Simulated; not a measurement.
**Ru3W: one candidate of a structure search**

Where does this trial cell of Ru3W go when cell and atoms are let free?

Method: DFT PBE, scalar-relativistic, plane waves, PAW.

### Step 1. Starting point

The structure is cubic, space group Im-3m (No. 229). Conventional cell: a = 5.047 Å, b = 5.047 Å, c = 5.047 Å, α = 90.00°, β = 90.00°, γ = 90.00°. Around Ru (site symmetry 4/mmm) lie 4 Ru at 2.52 Å and 2 W at 2.52 Å. W (site symmetry m-3m) has 6 Ru at 2.52 Å as nearest neighbours.

Structure file:

```
Ru W
1.0
    -2.52351    2.52351    2.52351
     2.52351   -2.52351    2.52351
     2.52351    2.52351   -2.52351
Ru W
3 1
Direct
  0.00000 0.50000 0.50000
  0.50000 0.00000 0.50000
  0.50000 0.50000 0.00000
  0.00000 0.00000 0.00000
```

A structure generator made this guess: random cell by space group and Wyckoff sites (Im-3m, No. 229). The dimensions are guesses.

### Step 2. Probe: one point on a coarse mesh

Input file input.yaml:

```yaml
crystal:
  lattice:
    - [-2.52351401, 2.52351401, 2.52351401]
    - [2.52351401, -2.52351401, 2.52351401]
    - [2.52351401, 2.52351401, -2.52351401]
  atoms:
    - { symbol: Ru, position: [0.0, 0.5, 0.5] }
    - { symbol: Ru, position: [0.5, 0.0, 0.5] }
    - { symbol: Ru, position: [0.5, 0.5, 0.0] }
    - { symbol: W, position: [0.0, 0.0, 0.0] }
basis:
  ecutwfc: 420
kpoints:
  mp_grid: { grid: [6, 6, 6] }
hamiltonian:
  xc: pbe
scf:
  occupations: { method: gaussian, width: 0.1 }
  lower_state_search: "off"
output:
  forces: true
  stress: true
  eigenvalues: true
```

Launch:

```
dft run input.yaml --threads 1 --pin off --max-ram 2560MiB --backend cpu --events-out ev --progress --plain --runs-dir out
```

Log (excerpt; [...] marks lines left out):

```text
[...]
SCF converged after 6 iterations
Free energy (F): -28016.395374 eV
[...]
E sigma→0 (E₀):  -28016.384089 eV
Entropy (-TS):   -0.022569 eV (-5.642 meV/atom)
Fermi energy:    20.050315 eV
[...]
--- Forces (eV/Å), atoms counted from 1 ---
  atom   1  Ru     0.00000000    -0.00000000    -0.00000000
  atom   2  Ru     0.00000000     0.00000000     0.00000000
  atom   3  Ru     0.00000000    -0.00000000     0.00000000
  atom   4  W     -0.00000000     0.00000000     0.00000000
[...]
--- Stress (GPa, compression-positive) ---
        4.115714       0.000000       0.000000
       -0.000000       4.115714      -0.000000
        0.000000       0.000000       4.115714
  P = ⅓ Tr σ = 4.1157 GPa (41.157 kbar)
--- Band table (eV; the first three rows and the last of 16) ---
[...]
```

It took 1.2 s on 1 thread of Intel Xeon Platinum 8488C (Sapphire Rapids), shared host; peak memory 0.4 GiB.

Read-out: pressure 4.1 GPa, largest force 0.00 eV/Å, gap on this mesh none (metal). A guess like this is first relaxed loosely on the coarse mesh.

### Step 3. A loose first relaxation

input.yaml: that of step 2 with these lines changed.

```diff
@@ -23 +23,6 @@
   eigenvalues: true
+relax:
+  adjacent_minimum: "off"
+  f_tol: 0.04
+  max_steps: 70
+  cell: { stress_tol: 0.4 }
```

Launch:

```
dft run input.yaml --threads 1 --pin off --max-ram 2560MiB --backend cpu --events-out ev --progress --plain --runs-dir out
```

Log:

```text
Warning: RAYON_NUM_THREADS=1 ignored (pool sized by the plan → 1); use --threads N
Engine: dft, x86_64-unknown-linux-gnu
Pseudopotentials: kind: paw
Pseudopotential: Ru, paw, valence charge 16, recommended cutoff 420 eV (normal), Ru.paw
Pseudopotential: W, paw, valence charge 14, recommended cutoff 420 eV (normal), W.paw
Functional definition: PBE
  parameter kappa = 0.804
  parameter beta = 0.06672455060314922
  exchange = pbe_x(kappa = kappa, mu = beta*pi^2/3)
  correlation = pbe_c(beta = beta)
Crystal: 4 atoms, lattice volume = 64.280 Å³
Basis set: ecut = 420 eV, 1253 PW (Γ), exchange–correlation on 60×60×60 points (8 copies of the dense FFT grid, shifted against one another)
Bands: 38, of which v1, the nominal top of the filled ones, is band 31 counted from 1 (30 counted from 0)
Symmetry: 48 space group operations
Space group: Im-3m (ITA 229), of the structure as read, at distance tolerance 4.0e-5 Å
k-points: 16 of 216
Non-local potential: Ru, projectors of the file, l = 0: 3, l = 1: 2, l = 2: 2, l = 3: 1
Non-local potential: W, projectors of the file, l = 0: 3, l = 1: 2, l = 2: 2, l = 3: 1
PAW form: soft (Blöchl's): semilocal exchange-correlation on the pseudo side does not see the compensation charge
PAW one-centre angular grid: Ru, 590 points (default); XC on 64 Gauss nodes
PAW one-centre angular grid: W, 590 points (default); XC on 64 Gauss nodes
Initial density: superposition of atomic densities (neutral atoms: chi_scale 0, normalization atom), corrected by the library's trained network
Initial wavefunctions: pseudopotential atomic-orbital guess
Functional: x = pbe(κ = 0.804, μ = 0.2195149727645171), c = pbe(β = 0.06672455060314922)
SCF iter   1: F=—  HF=-28016.401670 eV  |F-HF|=—  |Δ(HF+E_count)|=         —  Δρ=8.13e-3  dr2=6.35e-2  ethr=1.77e-3  ⟨swp⟩=5.0  Hψ=2267  notcnv=0
preconditioner: auto → Kerker (q_TF=auto, 2.712 Å⁻¹)  [metal: Δε(μ)=0.041 eV  Ē_g=4.573 eV  σ=0.100 eV  W_gap=0.23  n_scr=18 (ndim 8)  ℏωp=25.4 eV  f_vac=0.000  D(μ)=4.47/eV (n_scr^D=54)]
SCF iter   2: F=—  HF=-28016.397392 eV  |F-HF|=—  |Δ(HF+E_count)|=   4.28e-3  Δρ=4.27e-3  dr2=1.94e-2  ethr=1.02e-4  ⟨swp⟩=1.0  Hψ=736  notcnv=0
SCF iter   3: F=—  HF=-28016.395399 eV  |F-HF|=—  |Δ(HF+E_count)|=   1.99e-3  Δρ=5.34e-4  dr2=1.09e-4  ethr=3.13e-5  ⟨swp⟩=1.6  Hψ=600  notcnv=0
SCF iter   4: F=—  HF=-28016.395380 eV  |F-HF|=—  |Δ(HF+E_count)|=   1.92e-5  Δρ=1.10e-4  dr2=1.31e-5  ethr=1.76e-7  ⟨swp⟩=2.0  Hψ=1064  notcnv=0
SCF iter   5: F=—  HF=-28016.395374 eV  |F-HF|=—  |Δ(HF+E_count)|=   6.56e-6  Δρ=2.39e-5  dr2=2.32e-7  ethr=2.12e-8  ⟨swp⟩=1.9  Hψ=651  notcnv=0
SCF iter   6: F=-28016.395374 eV  HF=-28016.395374 eV  |F-HF|=3.60e-9  |Δ(HF+E_count)|=   7.82e-8  Δρ=5.21e-6  dr2=1.22e-8  ethr=1.61e-10  ⟨swp⟩=7.3  Hψ=2218  notcnv=0
SCF 1 converged in 6 iterations: F = -28016.395374 eV  dr2 = 1.22e-8
relax step   1: F+E_penalty+E_count = -28016.39537384 eV  Δ(F+E_penalty+E_count) = +0.000e0 eV  max|allowed force component| = 1.354e-28 eV/Å  Δτ_max = 0.0000 Å  P = +4.116 GPa  Ω = 64.280 Å³  (6 SCF iters, dr2 threshold 1.00e-7 eV, accepted)
Crystal: 4 atoms, lattice volume = 66.414 Å³
Basis set: ecut = 420 eV, 1289 PW (Γ), exchange–correlation on 60×60×60 points (8 copies of the dense FFT grid, shifted against one another)
Initial density: handed on by an earlier stage of this run
Initial wavefunctions: those handed on with the density
iter 1 solved again at ethr=4.20e-5 eV; its pass at ethr=3.10e-3 eV (dr2=2.61e-2 eV) is discarded
SCF iter   1: F=—  HF=-28016.401533 eV  |F-HF|=—  |Δ(HF+E_count)|=         —  Δρ=4.49e-3  dr2=3.02e-2  ethr=4.20e-5  ⟨swp⟩=2.0  Hψ=2607  notcnv=0
preconditioner: auto → Kerker (q_TF=auto, 2.697 Å⁻¹)  [metal: Δε(μ)=0.076 eV  Ē_g=4.402 eV  σ=0.100 eV  W_gap=0.40  n_scr=18 (ndim 8)  ℏωp=25.0 eV  f_vac=0.000  D(μ)=5.01/eV (n_scr^D=54)]
SCF iter   2: F=—  HF=-28016.399794 eV  |F-HF|=—  |Δ(HF+E_count)|=   1.74e-3  Δρ=2.23e-3  dr2=7.81e-3  ethr=4.20e-5  ⟨swp⟩=1.0  Hψ=608  notcnv=0
SCF iter   3: F=—  HF=-28016.399202 eV  |F-HF|=—  |Δ(HF+E_count)|=   5.92e-4  Δρ=2.57e-4  dr2=5.53e-5  ethr=1.26e-5  ⟨swp⟩=1.1  Hψ=610  notcnv=0
SCF iter   4: F=—  HF=-28016.399200 eV  |F-HF|=—  |Δ(HF+E_count)|=   2.12e-6  Δρ=3.65e-5  dr2=5.63e-7  ethr=8.91e-8  ⟨swp⟩=2.0  Hψ=840  notcnv=0
iter 5 did not close the SCF: its close was put off for the readings that it lacked (scf_convergence_deferred on its scf_iter line)
SCF iter   5: F=-28016.399200 eV  HF=-28016.399200 eV  |F-HF|=5.41e-8  |Δ(HF+E_count)|=   1.49e-7  Δρ=8.49e-6  dr2=7.96e-8  ethr=9.09e-10  ⟨swp⟩=2.0  Hψ=1082  notcnv=0
SCF iter   6: F=-28016.399200 eV  HF=-28016.399200 eV  |F-HF|=8.73e-11  |Δ(HF+E_count)|=   3.59e-9  Δρ=1.92e-6  dr2=1.97e-9  ethr=1.28e-10  ⟨swp⟩=2.1  Hψ=1798  notcnv=0
SCF 2 converged in 6 iterations: F = -28016.399200 eV  dr2 = 1.97e-9
relax step   2: F+E_penalty+E_count = -28016.39920018 eV  Δ(F+E_penalty+E_count) = -3.826e-3 eV  max|allowed force component| = 1.727e-28 eV/Å  Δτ_max = 0.0000 Å  P = -3.183 GPa  Ω = 66.414 Å³  energy of the carried Pulay correction = -9.209e-4 eV  (6 SCF iters, dr2 threshold 4.00e-7 eV, accepted)
Crystal: 4 atoms, lattice volume = 65.467 Å³
iter 1 solved again at ethr=9.43e-6 eV; its pass at ethr=3.10e-3 eV (dr2=5.85e-3 eV) is discarded
SCF iter   1: F=—  HF=-28016.409901 eV  |F-HF|=—  |Δ(HF+E_count)|=         —  Δρ=1.93e-3  dr2=5.40e-3  ethr=9.43e-6  ⟨swp⟩=1.1  Hψ=2586  notcnv=0
preconditioner: auto → Kerker (q_TF=auto, 2.704 Å⁻¹)  [metal: Δε(μ)=0.061 eV  Ē_g=4.474 eV  σ=0.100 eV  W_gap=0.33  n_scr=18 (ndim 8)  ℏωp=25.1 eV  f_vac=0.000  D(μ)=4.78/eV (n_scr^D=54)]
SCF iter   2: F=—  HF=-28016.409569 eV  |F-HF|=—  |Δ(HF+E_count)|=   3.32e-4  Δρ=9.50e-4  dr2=1.37e-3  ethr=8.71e-6  ⟨swp⟩=1.0  Hψ=608  notcnv=0
SCF iter   3: F=—  HF=-28016.409462 eV  |F-HF|=—  |Δ(HF+E_count)|=   1.07e-4  Δρ=1.20e-4  dr2=1.08e-5  ethr=2.21e-6  ⟨swp⟩=1.1  Hψ=610  notcnv=0
SCF iter   4: F=—  HF=-28016.409451 eV  |F-HF|=—  |Δ(HF+E_count)|=   1.16e-5  Δρ=2.30e-5  dr2=1.91e-7  ethr=1.73e-8  ⟨swp⟩=2.4  Hψ=1015  notcnv=0
iter 5 did not close the SCF: its close was put off for the readings that it lacked (scf_convergence_deferred on its scf_iter line)
SCF iter   5: F=-28016.409451 eV  HF=-28016.409451 eV  |F-HF|=2.10e-8  |Δ(HF+E_count)|=   1.94e-8  Δρ=7.63e-6  dr2=3.81e-8  ethr=3.08e-10  ⟨swp⟩=2.1  Hψ=955  notcnv=0
SCF iter   6: F=-28016.409451 eV  HF=-28016.409451 eV  |F-HF|=4.73e-10  |Δ(HF+E_count)|=  9.46e-10  Δρ=1.60e-6  dr2=1.44e-9  ethr=6.14e-11  ⟨swp⟩=2.0  Hψ=1724  notcnv=0
SCF 3 converged in 6 iterations: F = -28016.409451 eV  dr2 = 1.44e-9
relax step   3: F+E_penalty+E_count = -28016.40945069 eV  Δ(F+E_penalty+E_count) = -1.025e-2 eV  max|allowed force component| = 1.024e-28 eV/Å  Δτ_max = 0.0000 Å  P = -0.104 GPa  Ω = 65.467 Å³  energy of the carried Pulay correction = -5.156e-4 eV  (6 SCF iters, dr2 threshold 4.00e-7 eV, accepted)
Initial wavefunctions: pseudopotential atomic-orbital guess (no wavefunctions were taken with the density)
iter 1 solved again at ethr=6.68e-8 eV; its pass at ethr=3.10e-3 eV (dr2=4.14e-5 eV) is discarded
SCF iter   1: F=—  HF=-28016.409913 eV  |F-HF|=—  |Δ(HF+E_count)|=         —  Δρ=8.96e-5  dr2=3.50e-7  ethr=6.68e-8  ⟨swp⟩=3.0  Hψ=3738  notcnv=0
preconditioner: auto → Kerker (q_TF=auto, 2.704 Å⁻¹)  [metal: Δε(μ)=0.072 eV  Ē_g=4.477 eV  σ=0.100 eV  W_gap=0.39  n_scr=18 (ndim 8)  ℏωp=25.1 eV  f_vac=0.000  D(μ)=4.78/eV (n_scr^D=54)]
SCF iter   2: F=—  HF=-28016.409913 eV  |F-HF|=—  |Δ(HF+E_count)|=   5.47e-7  Δρ=4.62e-5  dr2=8.98e-8  ethr=5.64e-10  ⟨swp⟩=2.0  Hψ=895  notcnv=0
iter 3 did not close the SCF: its close was put off for the readings that it lacked (scf_convergence_deferred on its scf_iter line)
SCF iter   3: F=-28016.409916 eV  HF=-28016.409916 eV  |F-HF|=1.39e-9  |Δ(HF+E_count)|=   3.00e-6  Δρ=1.77e-6  dr2=4.91e-10  ethr=1.45e-10  ⟨swp⟩=2.9  Hψ=1134  notcnv=0
iter 4 did not close the SCF: its close was put off for the readings that it lacked (scf_convergence_deferred on its scf_iter line)
SCF iter   4: F=-28016.409916 eV  HF=-28016.409916 eV  |F-HF|=1.46e-11  |Δ(HF+E_count)|=   1.58e-9  Δρ=2.76e-7  dr2=2.88e-11  ethr=1.00e-12  ⟨swp⟩=1.0  Hψ=608  notcnv=0
iter 5 did not close the SCF: its close was put off for the readings that it lacked (scf_convergence_deferred on its scf_iter line)
SCF iter   5: F=-28016.409916 eV  HF=-28016.409916 eV  |F-HF|=7.28e-12  |Δ(HF+E_count)|=  1.82e-11  Δρ=6.02e-8  dr2=2.91e-12  ethr=1.00e-12  ⟨swp⟩=1.0  Hψ=608  notcnv=0
iter 6 did not close the SCF: its close was put off for the readings that it lacked (scf_convergence_deferred on its scf_iter line)
SCF iter   6: F=-28016.409916 eV  HF=-28016.409916 eV  |F-HF|=3.64e-12  |Δ(HF+E_count)|=  3.64e-12  Δρ=1.38e-8  dr2=9.01e-14  ethr=1.00e-12  ⟨swp⟩=1.0  Hψ=608  notcnv=0
SCF iter   7: F=-28016.409916 eV  HF=-28016.409916 eV  |F-HF|=3.64e-12  |Δ(HF+E_count)|=    0.00e0  Δρ=4.39e-9  dr2=9.41e-15  ethr=1.00e-12  ⟨swp⟩=1.5  Hψ=1298  notcnv=0
SCF 4 converged in 7 iterations: F = -28016.409916 eV  dr2 = 9.41e-15
relax step   4: F+E_penalty+E_count = -28016.40991586 eV  Δ(F+E_penalty+E_count) = -4.652e-4 eV  max|allowed force component| = 1.236e-28 eV/Å  Δτ_max = 0.0000 Å  P = -0.112 GPa  Ω = 65.467 Å³  stress off target by 1.12e-1 GPa  SCF on the basis re-selected at this cell (its energy is not comparable with the rows above)  (7 SCF iters)
basis re-selected at this cell: Δ(F+E_penalty+E_count) = -4.652e-4 eV, ΔP = -0.009 GPa vs the last step (what re-selecting the basis moved, of the pressure what is left beyond the Pulay correction that the steps carried, after the strain that the cell walked since its last selection, with what the two solves' SCF thresholds leave and, on support functions, any second-order correction that the steps lacked; it is no measure of the basis error at this ecutwfc). This SCF's stress stands 1.12e-1 GPa from its target on what of the cell is left free (relax.cell.stress_tol is 4.00e-1 GPa) and its largest allowed force component is 1.24e-28 eV/Å (relax.f_tol is 4.00e-2 eV/Å): within both
SCF converged after 7 iterations
Free energy (F): -28016.409916 eV
Harris-Foulkes:  -28016.409916 eV  (|F-HF|=3.64e-12)
Internal energy: -28016.385994 eV  (E = F + TS)
E sigma→0 (E₀):  -28016.397955 eV
Entropy (-TS):   -0.023921 eV (-5.980 meV/atom)
Fermi energy:    19.595373 eV
--- Per-component energies (eV) ---
  E_band       = -455.523183
  E_kinetic    = 1994.955458
  E_local      = -5302.585107  (includes V_loc(G=0)·N_el)
  E_nonlocal   = 1039.055997
  E_hartree    = 1780.014042
  E_xc         = -834.858884
  E_vxc        = -951.473921  (∫ρ·V_xc dr)
  E_paw        = -18948.281368  (= ΣΔE_a)
  E_vpaw       = -795.503105  (= ΣTr[D̂ρ^β])
  E_aug_tail   = -0.000583  (compensation charges beyond the density's cutoff)
  E_ewald      = -7744.685550
  E_smearing   = -0.023921  (= −TS)
  E_closure    = -0.000000  (closes the sum)
  Σ components = -28016.409916   (vs F -28016.409916, Δ=0.00e0)
--- Forces (eV/Å), atoms counted from 1 ---
  atom   1  Ru    -0.00000000    -0.00000000     0.00000000
  atom   2  Ru     0.00000000     0.00000000     0.00000000
  atom   3  Ru     0.00000000     0.00000000    -0.00000000
  atom   4  W     -0.00000000     0.00000000     0.00000000
  max |Σ_I F_I| component: 3.51e-28 eV/Å
--- Stress (GPa, compression-positive) ---
       -0.112320       0.000000       0.000000
        0.000000      -0.112320       0.000000
        0.000000       0.000000      -0.112320
  P = ⅓ Tr σ = -0.1123 GPa (-1.123 kbar)
--- Band table (eV; the first three rows and the last of 16) ---
  k-point 0: bands = ["-54.6580", "-53.1260", "-52.9631", "-52.9631", "-23.5009", "-23.5009", "-23.5009", "-23.1717", "-23.1717", "-23.1717", "-22.5897", "-22.5897", "-22.5897", "-18.8137", "-18.8137", "-18.8137", "12.0369", "13.6767", "13.6767", "13.6767", "14.5136", "14.5136", "15.9399", "16.3509", "16.3509", "19.1077", "19.1077", "19.1077", "19.8513", "19.8513", "19.8513", "22.4088", "22.4088", "22.4088", "23.0004", "24.6434", "24.6434", "24.8841"]
  k-point 1: bands = ["-54.6567", "-53.1174", "-52.9733", "-52.9635", "-23.5017", "-23.4442", "-23.4415", "-23.1712", "-23.1572", "-23.1526", "-22.6543", "-22.6511", "-22.5900", "-18.8424", "-18.8414", "-18.8147", "12.4666", "13.9396", "13.9478", "14.0443", "14.6986", "14.8627", "15.9680", "16.4552", "16.6458", "18.7522", "18.7658", "18.7853", "19.4140", "19.7119", "19.7268", "21.6644", "21.7006", "22.0840", "22.1213", "22.8945", "23.0895", "23.7041"]
  k-point 2: bands = ["-54.6541", "-53.0950", "-52.9988", "-52.9641", "-23.5033", "-23.2891", "-23.2802", "-23.1703", "-23.1260", "-23.1129", "-22.8263", "-22.8172", "-22.5907", "-18.9002", "-18.8975", "-18.8168", "13.5413", "14.6742", "14.6871", "14.9083", "15.2677", "15.7105", "15.8671", "17.1400", "17.3413", "17.5696", "17.7326", "18.2878", "18.6085", "19.6336", "19.7536", "19.8991", "20.1757", "21.1202", "21.1308", "21.5538", "21.5784", "21.6833"]
  k-point 15: bands = ["-54.6564", "-53.0756", "-53.0756", "-52.9022", "-23.5355", "-23.5355", "-23.5355", "-23.1430", "-23.1430", "-23.1430", "-22.5896", "-22.5896", "-22.5896", "-18.8154", "-18.8154", "-18.8154", "14.5434", "15.0955", "15.0955", "15.0955", "15.2691", "15.2691", "15.2770", "15.3620", "15.3620", "18.6130", "18.6130", "18.6130", "19.2447", "19.2447", "19.2447", "19.3626", "19.3626", "19.3626", "22.6016", "22.6016", "22.6016", "23.9625"]
--- Relaxed structure (3 steps of the walk, 3 accepted, 1 SCFs on fresh bases) ---
  F+E_penalty+E_count = -28016.40991586 eV   max|allowed force component| = 1.236e-28 eV/Å   (the final SCF, on the basis selected at the relaxed cell)
  cell:  # Å, volume = 65.4665 Å³
    - [-2.5389437569601263, 2.5389437569601263, 2.5389437569601263]
    - [2.5389437569601263, -2.5389437569601263, 2.5389437569601263]
    - [2.5389437569601263, 2.5389437569601263, -2.5389437569601263]
  atoms:
    - { symbol: Ru, position: [1.6681287056671704e-34, 0.49999999999999994, 0.49999999999999994] }
    - { symbol: Ru, position: [0.49999999999999994, -1.4782557460244735e-34, 0.49999999999999994] }
    - { symbol: Ru, position: [0.49999999999999994, 0.49999999999999994, -2.418281460332215e-34] }
    - { symbol: W, position: [-5.676252996660591e-34, 7.250339962124236e-34, 8.124832720714143e-34] }
```

Run time: 5.8 s. Hardware: 1 thread of Intel Xeon Platinum 8488C (Sapphire Rapids), shared host; peak memory 0.42 GiB.

Relaxation path:

| step | E - E(step 1) (eV/cell) | largest force component (eV/Å) | pressure (GPa) | volume (Å³) |
| --- | --- | --- | --- | --- |
| 1 | 0.0000 | 0.0000 | 4.12 | 64.28 |
| 2 | -0.0038 | 0.0000 | -3.18 | 66.41 |
| 3 | -0.0141 | 0.0000 | -0.10 | 65.47 |
| 4 | -0.0145 | 0.0000 | -0.11 | 65.47 |

Step 1 is the start. Step 4 repeats the geometry before it on a plane-wave basis chosen anew for that cell, so its energy need not be comparable with the rows above.

Lengths and angles in the start's conventional setting:

|  | before | after | change |
| --- | --- | --- | --- |
| a (Å) | 5.047 | 5.078 | +0.6 % |
| b (Å) | 5.047 | 5.078 | +0.6 % |
| c (Å) | 5.047 | 5.078 | +0.6 % |
| volume (Å³/atom) | 16.07 | 16.37 | +1.8 % |
| shortest distance (Å) | 2.524 | 2.539 | +0.6 % |
| space group (0.01 Å) | Im-3m | Im-3m | same |

Forces and stress were held to the start's 48 operations: a distortion of lower symmetry was not tested.

### Step 4. Spin check on a coarse mesh

Input file input.yaml:

```yaml
crystal:
  lattice:
    - [-2.538943757, 2.538943757, 2.538943757]
    - [2.538943757, -2.538943757, 2.538943757]
    - [2.538943757, 2.538943757, -2.538943757]
  atoms:
    - { symbol: Ru, position: [0.0, 0.5, 0.5], spin: 1.0 }
    - { symbol: Ru, position: [0.5, 0.0, 0.5], spin: 1.0 }
    - { symbol: Ru, position: [0.5, 0.5, 0.0], spin: 1.0 }
    - { symbol: W, position: [0.0, 0.0, 0.0] }
basis:
  ecutwfc: 420
kpoints:
  mp_grid: { grid: [6, 6, 6] }
hamiltonian:
  xc: pbe
scf:
  occupations: { method: gaussian, width: 0.1 }
  lower_state_search: "off"
output:
  forces: true
  stress: true
  eigenvalues: true
  populations: true
magnetization:
  spin_polarized: true
```

Launch:

```
dft run input.yaml --threads 1 --pin off --max-ram 2560MiB --backend cpu --events-out ev --progress --plain --runs-dir out
```

Log (excerpt; [...] marks lines left out):

```text
[...]
SCF converged after 19 iterations
Magnetization: -0.0000 μB (31.0000 up, 31.0000 down)
Absolute magnetization: 0.0000 μB (∫|ρ↑−ρ↓|, with the PAW one-centre terms)
Spin contamination: 0.0000 ħ² per cell (⟨S²⟩ above its minimum at these occupations)
Per-site moments (μB) at R_I (Å): [(-6.509318783665476e-6, 1.0473142997625002), (-6.509318783289549e-6, 1.0473142997625002), (-6.509318783796254e-6, 1.0473142997625002), (-2.1665015102090813e-6, 1.0473142997625002)]
Free energy (F): -28016.409916 eV
[...]
E sigma→0 (E₀):  -28016.397955 eV
Entropy (-TS):   -0.023921 eV (-5.980 meV/atom)
Fermi energy:    19.595373 eV
[...]
--- Forces (eV/Å), atoms counted from 1 ---
  atom   1  Ru    -0.00000000    -0.00000000     0.00000000
  atom   2  Ru     0.00000000     0.00000000    -0.00000000
  atom   3  Ru     0.00000000    -0.00000000     0.00000000
  atom   4  W     -0.00000000     0.00000000     0.00000000
[...]
--- Stress (GPa, compression-positive) ---
       -0.112322       0.000000       0.000000
       -0.000000      -0.112322       0.000000
        0.000000      -0.000000      -0.112322
  P = ⅓ Tr σ = -0.1123 GPa (-1.123 kbar)
--- Band table (eV; the first three rows and the last of 32) ---
[...]
--- Löwdin populations: 4 sites ---
  site symbol       q [e]    m [muB]
     0     Ru     16.0274    -0.0000
     1     Ru     16.0274    -0.0000
     2     Ru     16.0274    -0.0000
     3      W     13.6362    -0.0000
  spilling = 0.004540 (of n_electrons = 62.000000)
```

Run time: 6.3 s. Hardware: 1 thread of Intel Xeon Platinum 8488C (Sapphire Rapids), shared host; peak memory 0.43 GiB.

Per atom:

```
atom  Löwdin electrons
 Ru1             16.03
 Ru2             16.03
 Ru3             16.03
  W4             13.64
```

The Löwdin counts miss 0.28 of the 62 electrons, which the atomic orbitals do not span, so they are no charges.

The same cell is solved with trial moments on Ru. The largest site moment that stays is 0.00 μB and the cell's total 0.00 μB. The workflow keeps spin only above 0.25 μB on a site, so the next run goes without spin.

(Continued in part 2 of 2.)
